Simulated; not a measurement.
# 64-atom supercell of rocksalt RbBr

Aim: the perfect cell at several levels of theory (PBEsol, HSE06 and r²SCAN), as the reference that defects and stacks are counted from.

Program: an electronic-structure code, PAW, plane waves. These are calculated values, not measurements.

### 1 Starting point

64 atoms (32 Br, 32 Rb); a = 13.700 Å, b = 13.700 Å, c = 13.700 Å, α = 90.00°, β = 90.00°, γ = 90.00°.

The runs, in order: (2) PBEsol single point at the Γ point alone, on 7 threads of Arm Neoverse-V2; (3) HSE06 single point at the Γ point alone, on 7 threads of Arm Neoverse-V2; (4) r²SCAN single point at the Γ point alone, on 7 threads of Arm Neoverse-V2.

### 2 PBEsol on the given atoms

File in.yaml:

```yaml
crystal:
  lattice:
    - [13.700000, 0.000000, 0.000000]
    - [0.000000, 13.700000, 0.000000]
    - [0.000000, 0.000000, 13.700000]
  atoms:
    - { symbol: Br, position: [0.250000, 0.000000, 0.000000] }
    - { symbol: Br, position: [0.250000, 0.000000, 0.500000] }
    - { symbol: Br, position: [0.250000, 0.500000, 0.000000] }
    - { symbol: Br, position: [0.250000, 0.500000, 0.500000] }
    - { symbol: Br, position: [0.750000, 0.000000, 0.000000] }
    - { symbol: Br, position: [0.750000, 0.000000, 0.500000] }
    - { symbol: Br, position: [0.750000, 0.500000, 0.000000] }
    - { symbol: Br, position: [0.750000, 0.500000, 0.500000] }
    - { symbol: Br, position: [0.000000, 0.250000, 0.000000] }
    - { symbol: Br, position: [0.000000, 0.250000, 0.500000] }
    - { symbol: Br, position: [0.000000, 0.750000, 0.000000] }
    - { symbol: Br, position: [0.000000, 0.750000, 0.500000] }
    - { symbol: Br, position: [0.500000, 0.250000, 0.000000] }
    - { symbol: Br, position: [0.500000, 0.250000, 0.500000] }
    - { symbol: Br, position: [0.500000, 0.750000, 0.000000] }
    - { symbol: Br, position: [0.500000, 0.750000, 0.500000] }
    - { symbol: Br, position: [0.000000, 0.000000, 0.250000] }
    - { symbol: Br, position: [0.000000, 0.000000, 0.750000] }
    - { symbol: Br, position: [0.000000, 0.500000, 0.250000] }
    - { symbol: Br, position: [0.000000, 0.500000, 0.750000] }
    - { symbol: Br, position: [0.500000, 0.000000, 0.250000] }
    - { symbol: Br, position: [0.500000, 0.000000, 0.750000] }
    - { symbol: Br, position: [0.500000, 0.500000, 0.250000] }
    - { symbol: Br, position: [0.500000, 0.500000, 0.750000] }
    - { symbol: Br, position: [0.250000, 0.250000, 0.250000] }
    - { symbol: Br, position: [0.250000, 0.250000, 0.750000] }
    - { symbol: Br, position: [0.250000, 0.750000, 0.250000] }
    - { symbol: Br, position: [0.250000, 0.750000, 0.750000] }
    - { symbol: Br, position: [0.750000, 0.250000, 0.250000] }
    - { symbol: Br, position: [0.750000, 0.250000, 0.750000] }
    - { symbol: Br, position: [0.750000, 0.750000, 0.250000] }
    - { symbol: Br, position: [0.750000, 0.750000, 0.750000] }
    - { symbol: Rb, position: [0.000000, 0.000000, 0.000000] }
    - { symbol: Rb, position: [0.000000, 0.000000, 0.500000] }
    - { symbol: Rb, position: [0.000000, 0.500000, 0.000000] }
    - { symbol: Rb, position: [0.000000, 0.500000, 0.500000] }
    - { symbol: Rb, position: [0.500000, 0.000000, 0.000000] }
    - { symbol: Rb, position: [0.500000, 0.000000, 0.500000] }
    - { symbol: Rb, position: [0.500000, 0.500000, 0.000000] }
    - { symbol: Rb, position: [0.500000, 0.500000, 0.500000] }
    - { symbol: Rb, position: [0.250000, 0.250000, 0.000000] }
    - { symbol: Rb, position: [0.250000, 0.250000, 0.500000] }
    - { symbol: Rb, position: [0.250000, 0.750000, 0.000000] }
    - { symbol: Rb, position: [0.250000, 0.750000, 0.500000] }
    - { symbol: Rb, position: [0.750000, 0.250000, 0.000000] }
    - { symbol: Rb, position: [0.750000, 0.250000, 0.500000] }
    - { symbol: Rb, position: [0.750000, 0.750000, 0.000000] }
    - { symbol: Rb, position: [0.750000, 0.750000, 0.500000] }
    - { symbol: Rb, position: [0.250000, 0.000000, 0.250000] }
    - { symbol: Rb, position: [0.250000, 0.000000, 0.750000] }
    - { symbol: Rb, position: [0.250000, 0.500000, 0.250000] }
    - { symbol: Rb, position: [0.250000, 0.500000, 0.750000] }
    - { symbol: Rb, position: [0.750000, 0.000000, 0.250000] }
    - { symbol: Rb, position: [0.750000, 0.000000, 0.750000] }
    - { symbol: Rb, position: [0.750000, 0.500000, 0.250000] }
    - { symbol: Rb, position: [0.750000, 0.500000, 0.750000] }
    - { symbol: Rb, position: [0.000000, 0.250000, 0.250000] }
    - { symbol: Rb, position: [0.000000, 0.250000, 0.750000] }
    - { symbol: Rb, position: [0.000000, 0.750000, 0.250000] }
    - { symbol: Rb, position: [0.000000, 0.750000, 0.750000] }
    - { symbol: Rb, position: [0.500000, 0.250000, 0.250000] }
    - { symbol: Rb, position: [0.500000, 0.250000, 0.750000] }
    - { symbol: Rb, position: [0.500000, 0.750000, 0.250000] }
    - { symbol: Rb, position: [0.500000, 0.750000, 0.750000] }
kpoints:
  mp_grid: { grid: [1, 1, 1] }
hamiltonian:
  xc: pbesol
scf:
  occupations: { method: fermi_dirac, width: 0.01 }
output:
  forces: true
  eigenvalues: true
  stress: true
  populations: true
  eigenstates: { kpoints: [[0, 0, 0]], e_range: [-6.0, 6.0], localisation: true }
```

On the command line:

```bash
$ dft run in.yaml --threads 7 --pin off --max-ram 13300MiB --runs-dir r --events-out ev --progress --plain
```

The log of this run was not kept. Its report gave:

| item | value |
| --- | --- |
| plane waves | 50301 |
| k points | 1 |
| bands | 320 |
| electrons | 512 |
| SCF iterations | 6 |
| free energy (eV) | -190621.8861 |
| E at zero smearing (eV) | -190621.8861 |
| Fermi energy (eV) | 3.256 |
| largest force (eV/Å) | 0.000 on atom 1 |
| pressure (GPa) | 0.10 |

Run time: 27 s. Hardware: 7 threads of Arm Neoverse-V2, shared host; peak memory 4.4 GiB.

At the Γ point alone the filled levels end at 1.145 eV and the empty ones begin at 5.356 eV, a spacing of 4.21 eV.

Frontier states and how far they spread:

```csv
level (eV),spin,filling,atoms sharing it,main element,its share,largest atom
-0.10,both,2.00,24.3,Br,0.94,–
-0.10,both,2.00,25.5,Br,0.94,–
-0.10,both,2.00,28.4,Br,0.94,–
-0.10,both,2.00,28.9,Br,0.94,–
0.00,both,2.00,34.8,Br,0.96,–
0.00,both,2.00,34.8,Br,0.96,–
0.00,both,2.00,34.8,Br,0.96,–
4.21,both,0.00,63.6,Rb,0.54,–
```

### 3 HSE06 on the same atoms

Changes to in.yaml since step 2:

```diff
@@ -73,3 +73,3 @@
 hamiltonian:
-  xc: pbesol
+  xc: hse06
 scf:
@@ -79,3 +79,2 @@
   eigenvalues: true
-  stress: true
   populations: true
```

On the command line:

```bash
$ dft run in.yaml --threads 7 --pin off --max-ram 13300MiB --runs-dir r --events-out ev --progress --plain
```

The log of this run was not kept. Its report gave:

| item | value |
| --- | --- |
| plane waves | 50301 |
| k points | 1 |
| bands | 320 |
| electrons | 512 |
| SCF iterations | 10 |
| outer exchange loops | 2 |
| free energy (eV) | -193873.4759 |
| E at zero smearing (eV) | -193873.4759 |
| Fermi energy (eV) | 3.145 |
| largest force (eV/Å) | 0.000 on atom 1 |

Wall time 13 min (7 threads of Arm Neoverse-V2, shared host); peak memory 9.7 GiB.

Top filled level 0.375 eV, lowest empty level 5.903 eV: 5.53 eV apart at the Γ point alone.

The states next to the gap (eigenstates.tsv), from the top filled level:

```csv
level (eV),spin,filling,atoms sharing it,main element,its share,largest atom
-0.10,both,2.00,27.1,Br,0.94,–
-0.10,both,2.00,29.8,Br,0.94,–
-0.10,both,2.00,29.9,Br,0.94,–
-0.10,both,2.00,30.3,Br,0.94,–
0.00,both,2.00,34.8,Br,0.96,–
0.00,both,2.00,34.8,Br,0.96,–
0.00,both,2.00,34.8,Br,0.96,–
5.53,both,0.00,63.6,Rb,0.54,–
```

### 4 r²SCAN single point

Changes to in.yaml since step 3:

```diff
@@ -73,3 +73,3 @@
 hamiltonian:
-  xc: hse06
+  xc: r2scan
 scf:
```

On the command line:

```bash
$ dft run in.yaml --threads 7 --pin off --max-ram 13300MiB --runs-dir r --events-out ev --progress --plain
```

What it wrote:

```text
Pseudopotentials: kind: paw
Functional definition: r2SCAN
  parameter k0 = 0.174
  parameter k1 = 0.065
  parameter a1 = 4.9479
  exchange = r2scan_x(k0 = k0, k1 = k1, a1 = a1)
  correlation = r2scan_c
Crystal: 64 atoms, lattice volume = 2571.353 Å³
Basis set: ecut = 500 eV, 65117 PW (Γ), exchange–correlation on 400×400×400 points (64 copies of the dense FFT grid, shifted against one another)
Bands: 320, of which v1, the nominal top of the filled ones, is band 256 counted from 1 (255 counted from 0)
Symmetry: 1536 space group operations
Space group: Fm-3m (ITA 225), of the structure as read, at distance tolerance 1.4e-4 Å
k-points: 1
Non-local potential: Br, projectors of the file, l = 0: 2, l = 1: 2, l = 2: 2
Non-local potential: Rb, projectors of the file, l = 0: 3, l = 1: 2, l = 2: 2
PAW form: soft (Blöchl's): semilocal exchange-correlation on the pseudo side does not see the compensation charge
PAW frozen core: Br, regenerated for the run's functional (the file was generated under x = pbe(κ = 0.804, μ = 0.2195149727645171), c = pbe(β = 0.06672455060314922))
PAW frozen core: Rb, regenerated for the run's functional (the file was generated under x = pbe(κ = 0.804, μ = 0.2195149727645171), c = pbe(β = 0.06672455060314922))
PAW one-centre angular grid: Br, 302 points (default); XC on 160 Gauss nodes
PAW one-centre angular grid: Rb, 302 points (default); XC on 160 Gauss nodes
Initial density: superposition of atomic densities (neutral atoms: chi_scale 0, normalization atom), corrected by the library's trained network
Initial wavefunctions: pseudopotential atomic-orbital guess
Functional: x = r2scan, c = r2scan; τ floored in thin density (d = 2e-4 eV/Å³)
SCF iter   1: F=—  HF=-194393.586690 eV  |F-HF|=—  |Δ(HF+E_count)|=         —  Δρ=2.57e-3  dr2=9.56e-2  dr2_τ=9.68e-2  ethr=1.77e-3  ⟨swp⟩=9.0  Hψ=1315  notcnv=0  defer=29
preconditioner: auto → Resta (q_TF=auto, 2.085 Å⁻¹)  ε∞=2.4  [insulator: Δε(μ)=5.062 eV  Ē_g=13.097 eV  σ=0.010 eV  W_gap=1.00  n_scr=388 (ndim 8)  ℏωp=15.5 eV  f_vac=0.079  D(μ)=0.00/eV (n_scr^D=0)  ε∞_Penn≈2.4]
SCF iter   2: F=—  HF=-194394.111486 eV  |F-HF|=—  |Δ(HF+E_count)|=   5.25e-1  Δρ=1.52e-3  dr2=2.63e-2  dr2_τ=2.81e-3  ethr=1.87e-5  ⟨swp⟩=3.0  Hψ=632  notcnv=0  defer=60
SCF iter   3: F=—  HF=-194394.119251 eV  |F-HF|=—  |Δ(HF+E_count)|=   7.76e-3  Δρ=1.68e-4  dr2=8.59e-4  dr2_τ=7.01e-4  ethr=5.14e-6  ⟨swp⟩=2.0  Hψ=456  notcnv=0  defer=60
SCF iter   4: F=—  HF=-194394.120048 eV  |F-HF|=—  |Δ(HF+E_count)|=   7.98e-4  Δρ=4.67e-5  dr2=4.64e-5  dr2_τ=1.29e-5  ethr=1.68e-7  ⟨swp⟩=2.0  Hψ=520  notcnv=0  defer=60
SCF iter   5: F=—  HF=-194394.117068 eV  |F-HF|=—  |Δ(HF+E_count)|=   2.98e-3  Δρ=1.69e-5  dr2=5.16e-6  dr2_τ=1.40e-6  ethr=9.06e-9  ⟨swp⟩=2.0  Hψ=516  notcnv=0  defer=60
SCF iter   6: F=—  HF=-194394.117074 eV  |F-HF|=—  |Δ(HF+E_count)|=   6.42e-6  Δρ=3.20e-6  dr2=1.61e-7  dr2_τ=1.77e-8  ethr=1.01e-9  ⟨swp⟩=2.0  Hψ=480  notcnv=0  defer=60
SCF iter   7: F=-194394.117075 eV  HF=-194394.117075 eV  |F-HF|=8.44e-10  |Δ(HF+E_count)|=   1.66e-7  Δρ=3.56e-7  dr2=2.56e-9  dr2_τ=2.87e-10  ethr=1.95e-11  ⟨swp⟩=22.0  Hψ=2482  notcnv=0
SCF 1 converged in 7 iterations: F = -194394.117075 eV  dr2 = 2.56e-9
NSCF: frozen V_eff on 1 k-points
SCF converged after 7 iterations
Free energy (F): -194394.117075 eV
Harris-Foulkes:  -194394.117075 eV  (|F-HF|=8.44e-10)
Internal energy: -194394.117075 eV  (E = F + TS)
E sigma→0 (E₀):  -194394.117075 eV
Fermi energy:    3.324204 eV
--- Per-component energies (eV) ---
  E_band       = -3743.080508
  E_kinetic    = 10514.317034
  E_local      = -25565.356015  (includes V_loc(G=0)·N_el)
  E_nonlocal   = 7745.077558
  E_hartree    = 6602.437477
  E_xc         = -12058.272541
  E_vxc        = -8558.182054  (∫ρ·V_xc dr)
  E_paw        = -156957.299671  (= ΣΔE_a)
  E_vpaw       = -1538.392288  (= ΣTr[D̂ρ^β])
  E_aug_tail   = -0.000015  (compensation charges beyond the density's cutoff)
  E_vtau       = 454.576638  (kinetic-family band-sum trace: ∫τ·v_τ [+ j·A + Jᵃ·Aᵃ] dr)
  E_ewald      = -24665.257027
  E_core_change = -9.763875  (= ΣΔE_core)
  E_smearing   = -0.000000  (= −TS)
  E_closure    = -0.000000  (closes the sum)
  Σ components = -194394.117075   (vs F -194394.117075, Δ=0.00e0)
--- Forces (eV/Å), atoms counted from 1 ---
  atom   1  Br    -0.00000000    -0.00000000    -0.00000000
  atom   2  Br    -0.00000000    -0.00000000     0.00000000
  atom   3  Br    -0.00000000    -0.00000000    -0.00000000
  atom   4  Br    -0.00000000    -0.00000000     0.00000000
  atom   5  Br    -0.00000000    -0.00000000    -0.00000000
  atom   6  Br    -0.00000000    -0.00000000    -0.00000000
  atom   7  Br    -0.00000000    -0.00000000    -0.00000000
  atom   8  Br    -0.00000000    -0.00000000     0.00000000
  atom   9  Br    -0.00000000    -0.00000000     0.00000000
  atom  10  Br    -0.00000000    -0.00000000    -0.00000000
  atom  11  Br    -0.00000000    -0.00000000     0.00000000
  atom  12  Br    -0.00000000    -0.00000000     0.00000000
  atom  13  Br    -0.00000000     0.00000000     0.00000000
  atom  14  Br    -0.00000000    -0.00000000     0.00000000
  atom  15  Br    -0.00000000    -0.00000000    -0.00000000
  atom  16  Br    -0.00000000    -0.00000000     0.00000000
  atom  17  Br    -0.00000000    -0.00000000    -0.00000000
  atom  18  Br    -0.00000000     0.00000000     0.00000000
  atom  19  Br    -0.00000000    -0.00000000     0.00000000
  atom  20  Br    -0.00000000    -0.00000000     0.00000000
  atom  21  Br    -0.00000000    -0.00000000     0.00000000
  atom  22  Br    -0.00000000    -0.00000000     0.00000000
  atom  23  Br    -0.00000000    -0.00000000    -0.00000000
  atom  24  Br    -0.00000000    -0.00000000    -0.00000000
  atom  25  Br    -0.00000000    -0.00000000    -0.00000000
  atom  26  Br    -0.00000000    -0.00000000    -0.00000000
  atom  27  Br    -0.00000000    -0.00000000    -0.00000000
  atom  28  Br    -0.00000000    -0.00000000    -0.00000000
  atom  29  Br    -0.00000000    -0.00000000    -0.00000000
  atom  30  Br    -0.00000000    -0.00000000     0.00000000
  atom  31  Br    -0.00000000    -0.00000000     0.00000000
  atom  32  Br    -0.00000000    -0.00000000     0.00000000
  atom  33  Rb     0.00000000    -0.00000000     0.00000000
  atom  34  Rb     0.00000000    -0.00000000    -0.00000000
  atom  35  Rb     0.00000000    -0.00000000     0.00000000
  atom  36  Rb     0.00000000    -0.00000000    -0.00000000
  atom  37  Rb     0.00000000    -0.00000000     0.00000000
  atom  38  Rb     0.00000000    -0.00000000     0.00000000
  atom  39  Rb     0.00000000    -0.00000000     0.00000000
  atom  40  Rb     0.00000000    -0.00000000     0.00000000
  atom  41  Rb     0.00000000    -0.00000000    -0.00000000
  atom  42  Rb     0.00000000    -0.00000000    -0.00000000
  atom  43  Rb     0.00000000     0.00000000    -0.00000000
  atom  44  Rb     0.00000000    -0.00000000    -0.00000000
  atom  45  Rb     0.00000000    -0.00000000     0.00000000
  atom  46  Rb     0.00000000    -0.00000000     0.00000000
  atom  47  Rb     0.00000000    -0.00000000     0.00000000
  atom  48  Rb     0.00000000    -0.00000000     0.00000000
  atom  49  Rb     0.00000000    -0.00000000    -0.00000000
  atom  50  Rb     0.00000000    -0.00000000    -0.00000000
  atom  51  Rb     0.00000000    -0.00000000     0.00000000
  atom  52  Rb     0.00000000    -0.00000000    -0.00000000
  atom  53  Rb     0.00000000    -0.00000000     0.00000000
  atom  54  Rb     0.00000000    -0.00000000     0.00000000
  atom  55  Rb     0.00000000    -0.00000000     0.00000000
  atom  56  Rb     0.00000000    -0.00000000     0.00000000
  atom  57  Rb     0.00000000    -0.00000000     0.00000000
  atom  58  Rb     0.00000000    -0.00000000    -0.00000000
  atom  59  Rb     0.00000000    -0.00000000    -0.00000000
  atom  60  Rb     0.00000000    -0.00000000     0.00000000
  atom  61  Rb     0.00000000    -0.00000000     0.00000000
  atom  62  Rb     0.00000000    -0.00000000     0.00000000
  atom  63  Rb     0.00000000    -0.00000000     0.00000000
  atom  64  Rb     0.00000000    -0.00000000     0.00000000
  max |Σ_I F_I| component: 2.10e-23 eV/Å
--- Band table (eV) ---
[... 1 line left out ...]
--- Löwdin populations: 64 sites ---
  site symbol       q [e]
     0     Br      7.6936
     1     Br      7.6936
     2     Br      7.6936
     3     Br      7.6936
     4     Br      7.6936
     5     Br      7.6936
     6     Br      7.6936
     7     Br      7.6936
     8     Br      7.6936
     9     Br      7.6936
    10     Br      7.6936
    11     Br      7.6936
    12     Br      7.6936
    13     Br      7.6936
    14     Br      7.6936
    15     Br      7.6936
    16     Br      7.6936
    17     Br      7.6936
    18     Br      7.6936
    19     Br      7.6936
    20     Br      7.6936
    21     Br      7.6936
    22     Br      7.6936
    23     Br      7.6936
    24     Br      7.6936
    25     Br      7.6936
    26     Br      7.6936
    27     Br      7.6936
    28     Br      7.6936
    29     Br      7.6936
    30     Br      7.6936
    31     Br      7.6936
    32     Rb      8.2571
    33     Rb      8.2571
    34     Rb      8.2571
    35     Rb      8.2571
    36     Rb      8.2571
    37     Rb      8.2571
    38     Rb      8.2571
    39     Rb      8.2571
    40     Rb      8.2571
    41     Rb      8.2571
    42     Rb      8.2571
    43     Rb      8.2571
    44     Rb      8.2571
    45     Rb      8.2571
    46     Rb      8.2571
    47     Rb      8.2571
    48     Rb      8.2571
    49     Rb      8.2571
    50     Rb      8.2571
    51     Rb      8.2571
    52     Rb      8.2571
    53     Rb      8.2571
    54     Rb      8.2571
    55     Rb      8.2571
    56     Rb      8.2571
    57     Rb      8.2571
    58     Rb      8.2571
    59     Rb      8.2571
    60     Rb      8.2571
    61     Rb      8.2571
    62     Rb      8.2571
    63     Rb      8.2571
  spilling = 0.003082 (of n_electrons = 512.000000)
```

Run time: 60 s. Hardware: 7 threads of Arm Neoverse-V2, shared host; peak memory 7.8 GiB.

Top filled level 0.834 eV, lowest empty level 5.803 eV: 4.97 eV apart at the Γ point alone.

The states next to the gap (eigenstates.tsv), from the top filled level:

| level (eV) | spin | filling | atoms sharing it | main element | its share | largest atom |
| --- | --- | --- | --- | --- | --- | --- |
| -0.10 | both | 2.00 | 25.9 | Br | 0.95 | – |
| -0.10 | both | 2.00 | 26.2 | Br | 0.95 | – |
| -0.10 | both | 2.00 | 27.5 | Br | 0.95 | – |
| -0.10 | both | 2.00 | 27.8 | Br | 0.95 | – |
| 0.00 | both | 2.00 | 34.7 | Br | 0.96 | – |
| 0.00 | both | 2.00 | 34.7 | Br | 0.96 | – |
| 0.00 | both | 2.00 | 34.7 | Br | 0.96 | – |
| 4.97 | both | 0.00 | 63.7 | Rb | 0.53 | – |

### 5 Results

| level | time | top filled to lowest empty (eV) | energy (eV/atom) | pressure (GPa) |
| --- | --- | --- | --- | --- |
| PBEsol | 27 s (7 CPU threads) | 4.21 | -2978.4670 | 0.10 |
| HSE06 | 13 min (7 CPU threads) | 5.53 | -3029.2731 | - |
| r²SCAN | 60 s (7 CPU threads) | 4.97 | -3037.4081 | - |

**In words.** At the same k points, PBEsol gives a spacing 1.32 eV smaller and r²SCAN gives a spacing 0.56 eV smaller than the 5.53 eV of HSE06. Exact exchange costs time: HSE06 ran about 29 times as long as PBEsol on the same kind of device. No spin–orbit coupling is included; with elements this heavy it would shift the edges. With one k point the spacing samples only the states that fold onto it, so it can exceed the gap over the zone.
